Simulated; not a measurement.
# 4 H2O + 1 CH3CN in a periodic box: molecular dynamics, part 3 of 3

The plan is to see how the packed molecules move, order and perhaps react. The start is relaxed first. Runs: 300 steps of 0.5 fs under a Langevin thermostat at 400 K; 400 steps of 0.5 fs under a Langevin thermostat at 400 K. The molecules were packed at random to 0.907 g/cm³.

DFT PBE+D3(BJ), plane waves, PAW, scalar-relativistic, no spin polarisation.

## 11. Snapshots as a file

Extended XYZ, with forces in eV/Å:

```xyz
18
Lattice="5.915 0.000 0.000 0.000 5.915 0.000 0.000 0.000 5.915" Properties=species:S:1:pos:R:3:forces:R:3 pbc="T T T" time_fs=33.5 T=478 dE=0.0922
O     5.194    5.976    1.958   -0.991   -1.041    0.624
H     5.246    5.125    1.492   -0.194   -0.343    0.242
H     5.834    6.453    1.465    1.235    1.371   -0.778
O     0.480    3.606    5.867   -0.176    0.740    0.832
H     0.902    4.492    5.734    0.202   -0.781   -0.125
H     1.019    2.881    5.499    0.461    0.441   -0.258
O     1.651    0.345    5.349   -0.085   -0.039    2.834
H     1.259    0.114    4.544   -0.984   -0.236   -2.496
H     2.590    0.288    5.209    1.069    0.145   -0.206
O     4.485    2.284    4.770   -0.137   -1.251   -0.671
H     5.182    2.868    5.163   -0.166   -0.097   -0.300
H     4.956    1.626    4.192   -0.353    0.984    0.615
C     3.163    2.981    1.708    0.923    0.082   -0.318
C     2.241    2.454    2.703    1.050    1.980   -1.551
N     1.389    2.322    3.462   -1.058   -0.781    0.824
H     3.257    2.250    0.892    0.110    0.182   -0.053
H     2.907    3.986    1.233   -0.253   -1.101    0.868
H     4.194    3.099    2.146   -0.653   -0.256   -0.081
18
Lattice="5.915 0.000 0.000 0.000 5.915 0.000 0.000 0.000 5.915" Properties=species:S:1:pos:R:3:forces:R:3 pbc="T T T" time_fs=66.5 T=410 dE=-0.0857
O     5.205    6.011    2.155   -0.175    1.413   -2.132
H     5.484    5.141    2.394    0.515   -1.261    0.297
H     5.476    6.095    1.178   -0.284   -0.131    1.819
O     0.620    3.715    5.980    0.238    1.129   -0.813
H     1.003    4.632    5.871   -0.317   -0.484    0.388
H     0.779    3.402    5.052   -0.003   -0.199    0.464
O     1.755    0.470    5.536    0.507    1.277   -0.016
H     1.499    1.359    5.124    0.356   -1.470    0.343
H     2.678    0.656    5.848   -0.828   -0.265   -0.409
O     4.336    2.248    4.861    0.661    1.091    0.640
H     4.724    3.073    5.304   -0.326   -1.262   -0.549
H     5.022    2.032    4.206   -0.004   -0.170    0.084
C     3.332    2.810    1.860    1.236    0.227   -1.453
C     2.210    2.632    2.749   -0.072    0.345   -0.363
N     1.321    2.520    3.494    0.341    0.030   -0.449
H     3.325    2.245    0.880   -0.828    0.449    1.069
H     3.586    3.880    1.523   -0.713   -1.120    0.936
H     4.250    2.361    2.314   -0.305    0.402    0.144
18
Lattice="5.915 0.000 0.000 0.000 5.915 0.000 0.000 0.000 5.915" Properties=species:S:1:pos:R:3:forces:R:3 pbc="T T T" time_fs=100.0 T=280 dE=0.0339
O     5.027    6.080    2.242    0.577   -0.338   -0.202
H     5.768    6.160    2.875   -0.269    0.107   -0.149
H     5.493    5.755    1.443   -0.182    0.007    0.256
O     0.588    3.883    5.953   -0.457    1.756    1.440
H     0.993    4.764    5.726   -0.047   -0.772    0.030
H     0.728    3.325    5.199    0.799   -0.618   -1.452
O     2.006    0.569    5.698    0.581   -0.647    1.063
H     2.158    1.044    4.879    0.013    0.542   -0.640
H     2.890    0.633    6.141   -0.883   -0.122   -0.381
O     4.360    2.087    4.878    1.051    0.062    0.500
H     5.004    2.766    5.223   -0.895   -0.301   -0.214
H     4.912    1.284    4.938   -0.181    0.125   -0.189
C     3.396    2.905    1.900   -1.777   -1.320   -0.014
C     2.242    2.737    2.856   -1.350    0.592    0.658
N     1.267    2.647    3.544    2.901   -0.137   -1.928
H     2.916    2.572    0.866    1.117    1.120    1.771
H     3.860    3.928    1.944   -0.634   -0.785   -0.128
H     4.142    2.115    2.217   -0.364    0.727   -0.421
18
Lattice="5.915 0.000 0.000 0.000 5.915 0.000 0.000 0.000 5.915" Properties=species:S:1:pos:R:3:forces:R:3 pbc="T T T" time_fs=133.5 T=345 dE=-0.1024
O     4.823    6.051    2.263    0.152    1.312    0.536
H     5.346    6.836    2.587   -0.526   -0.871   -0.051
H     5.498    5.479    1.906    0.661   -0.573   -0.495
O     0.452    3.976    5.876    1.054   -0.878   -0.572
H     1.052    4.760    5.777   -0.407   -0.279   -0.226
H     0.914    3.245    5.324   -0.858    1.517    0.774
O     1.980    0.546    5.716    0.921    0.564   -0.040
H     2.382    1.237    5.110   -0.477   -0.934    0.483
H     2.746    0.371    6.307   -0.383    0.070   -0.193
O     4.487    1.916    4.918   -0.054   -1.108   -0.089
H     4.689    2.838    5.046    0.356    1.164    0.149
H     5.283    1.482    5.283   -0.260   -0.064   -0.175
C     3.413    3.021    1.914   -0.127   -0.271   -0.122
C     2.277    2.757    2.860    4.380    1.677   -3.498
N     1.394    2.591    3.546   -2.742   -0.800    2.324
H     3.023    3.331    0.883    0.285   -0.362    1.347
H     4.240    3.745    2.227   -1.542   -0.567    0.137
H     3.937    2.043    1.814   -0.432    0.400   -0.287
18
Lattice="5.915 0.000 0.000 0.000 5.915 0.000 0.000 0.000 5.915" Properties=species:S:1:pos:R:3:forces:R:3 pbc="T T T" time_fs=166.5 T=327 dE=-0.2998
O     4.691    5.979    2.336    0.353   -0.103   -0.073
H     5.031    6.430    3.125   -0.354    0.341    0.272
H     5.519    5.819    1.859    0.019   -0.294   -0.294
O     0.385    4.060    5.849   -0.516    1.145    0.707
H     0.836    4.879    5.553   -0.003    0.569    0.753
H     0.717    3.548    5.125    0.547   -1.749   -1.280
O     2.061    0.399    5.867   -0.180   -0.709    0.916
H     2.494    0.824    5.131    0.444    0.701   -0.876
H     2.814    0.040    6.380   -0.302    0.115   -0.027
O     4.717    1.732    4.902   -0.957    1.325   -0.367
H     4.966    2.610    5.310    0.031   -1.022   -0.341
H     5.271    1.060    5.279    0.872   -0.433    0.727
C     3.381    2.978    1.880    0.062   -0.186    0.297
C     2.284    2.765    2.827    1.203    1.082   -0.997
N     1.514    2.694    3.684   -0.604   -0.365    0.409
H     3.515    4.043    1.526   -0.427   -0.987    0.636
H     4.301    2.683    2.491   -0.578    0.209   -0.964
H     3.202    2.306    1.007    0.393    0.360    0.502
18
Lattice="5.915 0.000 0.000 0.000 5.915 0.000 0.000 0.000 5.915" Properties=species:S:1:pos:R:3:forces:R:3 pbc="T T T" time_fs=200.0 T=292 dE=-0.3099
O     4.642    5.856    2.268   -1.516    1.399    1.843
H     4.646    6.275    3.214    0.236   -0.692   -1.897
H     5.466    5.419    2.135    1.342   -0.538   -0.033
O     0.319    4.179    5.955    1.289    0.129   -1.215
H     0.767    5.090    6.002   -0.177   -1.428   -0.252
H     0.857    3.679    5.224   -0.959    1.216    1.382
O     2.088    0.414    5.853   -1.207    0.857   -1.182
H     1.995    1.145    5.171    0.172   -0.803    0.650
H     2.954    0.568    6.215    0.927   -0.067    0.398
O     4.716    1.545    4.753   -0.474    1.059   -0.353
H     5.115    2.446    4.760   -0.556   -0.148   -0.218
H     5.461    1.073    5.097    0.918   -1.059    0.625
C     3.205    2.980    1.748    0.609    0.915   -0.099
C     2.305    2.809    2.849   -1.866   -0.012    2.259
N     1.509    2.666    3.725    2.042    0.297   -1.831
H     3.974    3.860    1.887   -1.392   -1.502   -0.011
H     3.680    1.997    1.575    0.245    0.421   -0.051
H     2.542    3.237    0.890    0.368   -0.042   -0.016
```

Reading of run 2. Against a set 400 K the second half averages 353 K with a spread of 52 K (in equilibrium 18 atoms would scatter by about 77 K, over a far longer run). Over the second half H atoms stand 1.2 Å (root mean square) from where they began, and the farthest move is 2.4 Å.

## 12. Summary of results

What follows sums up all 3 parts.

| quantity | value |
| --- | --- |
| relaxation of the start | 13 moves, 2.537 eV lower |
| run 1: length | 300 steps of 0.5 fs |
| run 1: temperature, first and last step | 378 and 428 K |
| run 1: temperature, second half | mean 329 K, from 169 to 528 K |
| run 1: potential energy, second half | +41 meV/atom from this run's first step |
| run 1: mean square displacement, second half | H 0.296, O 0.089, N 0.087, C 0.050 Å² |
| run 2: length | 400 steps of 0.5 fs |
| run 2: temperature, first and last step | 378 and 292 K |
| run 2: temperature, second half | mean 353 K, from 223 to 492 K |
| run 2: potential energy, second half | -14 meV/atom from this run's first step |
| run 2: mean square displacement, second half | H 1.3, N 0.257, O 0.217, C 0.074 Å² |

In words: Mean temperatures of the second halves: 329 K, 353 K. In the last run: over the second half H atoms stand 1.2 Å (root mean square) from where they began, and the farthest move is 2.4 Å. 200 fs on 18 atoms is far too short and small for converged averages. The nuclei move classically, without zero-point motion, which matters most for hydrogen.

Wall time of the runs with 18 atoms in the input: PBE-D3(BJ) relaxation, 16 s; PBE-D3(BJ) dynamics run (2 runs), 3.4 to 4.5 min each. They ran on one thread of Arm Neoverse V2. Launch command: `dft run input.yaml --threads 1 --pin off --max-ram 3072MiB --backend cpu --events-out ev --progress --plain --runs-dir out`. This isn't a like-for-like benchmark. The hosts were shared, and the program was a development build.
